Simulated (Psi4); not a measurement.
# AsH3 (arsine): MP2/cc-pVTZ (density fitting for correlation, ints tolerance 1e-10, sweep point 5)

What is the vertical ionisation energy of AsH3 (arsine) at MP2/cc-pVTZ (density fitting for correlation, ints tolerance 1e-10, sweep point 5)? 

Program for the calculation: Psi4 1.11.

4 further runs of the same task are left out: 4 set aside as unsound or not needed.

## Step 1: The structure to begin with

The species is AsH3 (4 atoms), meant as a singlet with charge 0. SMILES: `[AsH3]`. The shape is that of a PBE0-D4/def2-TZVP optimisation.

Bond lengths: As1–H2 1.522 Å, As1–H3 1.522 Å, As1–H4 1.522 Å. Angles: H2–As1–H3 92.0°, H2–As1–H4 92.0°, H3–As1–H4 92.0°.

## Step 2: The energy at MP2/cc-pVTZ (density fitting for correlation, ints tolerance 1e-10, sweep point 5)

File job.dat:

```
memory 1600 mb

molecule molecule1 {
  As    -0.215800     0.487600    -0.346000
  H      0.349900     0.630300     1.059400
  H     -1.068000    -0.705500     0.061100
  H      0.933900    -0.412500    -0.774500
  symmetry c1
}

set basis cc-pVTZ
set puream true
set scf_type direct
set num_frozen_docc 9
set ints_tolerance 1e-10
set maxiter 60

energy('mp2')
print_variables()
```

Command:

```bash
$ psi4 -n 1 job.dat job.out
```

job.out (excerpt; [...] marks lines left out):

```text
[...]
  Running in c1 symmetry.
[...]
  Nuclear repulsion =   35.153177936618192
[...]
  Multiplicity = 1
[...]
  Nalpha       = 18
  Nbeta        = 18
[...]
    Number of basis functions: 85
[...]
   @DF-RHF iter   1: -2235.12868023803685   -2.94741e+00   2.13090e-02 ADIIS/DIIS
[...]
   @RHF iter  15: -2235.97338561423658   -1.13687e-11   5.01999e-09 DIIS
[...]
    Orbital Energies [Eh]
    ---------------------
    Doubly Occupied:
       1A   -432.571805     2A    -56.296153     3A    -50.140825
       4A    -50.140825     5A    -50.140171     6A     -8.018915
       7A     -5.873308     8A     -5.873308     9A     -5.869756
      10A     -2.107643    11A     -2.107643    12A     -2.103238
      13A     -2.103238    14A     -2.100361    15A     -0.830167
      16A     -0.494782    17A     -0.494777    18A     -0.381575
[...]
  @RHF Final Energy: -2235.97338561423658
   => Energetics <=
    Nuclear Repulsion Energy =             35.1531779366181922
    One-Electron Energy =               -3186.9561486330717344
    Two-Electron Energy =                 915.8295850822169086
    Total Energy =                      -2235.9733856142365767
[...]
 Multipole Moments:
 ------------------------------------------------------------------------------------
     Multipole            Electronic (a.u.)      Nuclear  (a.u.)        Total (a.u.)
 ------------------------------------------------------------------------------------
 L = 1.  Multiply by 2.5417464519 to convert [e a0] to [Debye]
 Dipole X            :         -0.8252874            0.8719188            0.0466314
 Dipole Y            :          1.8647799           -1.9702011           -0.1054212
 Dipole Z            :         -1.3231785            1.3979791            0.0748006
 Magnitude           :                                                    0.1374163
[...]
```

It took 1.8 min on 1 thread of AMD EPYC, shared host; peak memory 0.62 GiB.

## Step 3: The doublet cation

File job.in:

```
memory 1.6 GB

molecule {
  1 2
  As    -0.215800     0.487600    -0.346000
  H      0.349900     0.630300     1.059400
  H     -1.068000    -0.705500     0.061100
  H      0.933900    -0.412500    -0.774500
  symmetry c1
}

set globals {
  basis cc-pVTZ
  reference uhf
  puream true
  scf_type direct
  num_frozen_docc 9
  ints_tolerance 1e-10
  maxiter 150
}

energy_value, wavefunction = energy("mp2", return_wfn=True)
print_variables()
```

Command:

```bash
$ psi4 job.in job.out -n 1
```

job.out (excerpt; [...] marks lines left out):

```text
[...]
  Running in c1 symmetry.
[...]
  Nuclear repulsion =   35.153177936618192
[...]
  Multiplicity = 2
[...]
  Nalpha       = 18
  Nbeta        = 17
[...]
    Number of basis functions: 85
[...]
   @DF-UHF iter   1: -2235.01119133441489   -2.82992e+00   1.95436e-02 DIIS/ADIIS
[...]
   @UHF iter  18: -2235.62737434323799   -5.45697e-12   6.57150e-09 DIIS
[...]
   @S^2 Observed:                7.551003914E-01
[...]
    Orbital Energies [Eh]
    ---------------------
    Alpha Occupied:
       1A   -432.909483     2A    -56.631605     3A    -50.478642
       4A    -50.475582     5A    -50.475582     6A     -8.356590
       7A     -6.215920     8A     -6.206593     9A     -6.206593
      10A     -2.442536    11A     -2.442536    12A     -2.442530
      13A     -2.436995    14A     -2.436995    15A     -1.150153
      16A     -0.780522    17A     -0.780517    18A     -0.745589
    Alpha Virtual:
      19A     -0.127102    20A     -0.127099    21A     -0.078649
      22A      0.061665    23A      0.066828    24A      0.066829
      25A      0.102778    26A      0.118150    27A      0.118150
[...]
  @UHF Final Energy: -2235.62737434323799
   => Energetics <=
    Nuclear Repulsion Energy =             35.1531779366181922
    One-Electron Energy =               -3175.2465806276827607
    Two-Electron Energy =                 904.4660283478265228
    Total Energy =                      -2235.6273743432379888
  UHF NO Occupations:
  HONO-2 :   16  A 1.9996938
  HONO-1 :   17  A 1.9981274
[...]
 Multipole Moments:
 ------------------------------------------------------------------------------------
     Multipole            Electronic (a.u.)      Nuclear  (a.u.)        Total (a.u.)
 ------------------------------------------------------------------------------------
 L = 1.  Multiply by 2.5417464519 to convert [e a0] to [Debye]
 Dipole X            :         -0.8181651            0.8719188            0.0537537
 Dipole Y            :          1.8487437           -1.9702011           -0.1214574
 Dipole Z            :         -1.3118054            1.3979791            0.0861738
 Magnitude           :                                                    0.1583265
[...]
```

It took 2.1 min on 1 thread of AMD EPYC, shared host; peak memory 0.62 GiB.

## Step 4: Results

At MP2/cc-pVTZ (density fitting for correlation, ints tolerance 1e-10, sweep point 5), 9 core orbitals frozen:

| quantity | value |
| --- | --- |
| singlet AsH3: total energy | -2236.20508 Eh |
| singlet AsH3: HOMO energy (Hartree–Fock orbitals) | -10.38 eV |
| singlet AsH3: LUMO energy (Hartree–Fock orbitals) | 3.57 eV |
| singlet AsH3: HOMO–LUMO gap (Hartree–Fock orbitals) | 13.96 eV |
| singlet AsH3: correlation energy (9 core orbitals frozen) | -231.7 mEh |
| doublet cation: total energy | -2235.82459 Eh |
| doublet cation: HOMO energy (Hartree–Fock orbitals) (highest over α and β) | -20.29 eV |
| doublet cation: LUMO energy (Hartree–Fock orbitals) (lowest over α and β) | -8.56 eV |
| doublet cation: correlation energy (9 core orbitals frozen) | -197.2 mEh |
| doublet cation: ⟨S²⟩ of the reference determinant | 0.755 |
| vertical ionisation energy (to the doublet cation) | 10.354 eV |

The vertical ionisation energy comes to 10.35 eV (999 kJ/mol).
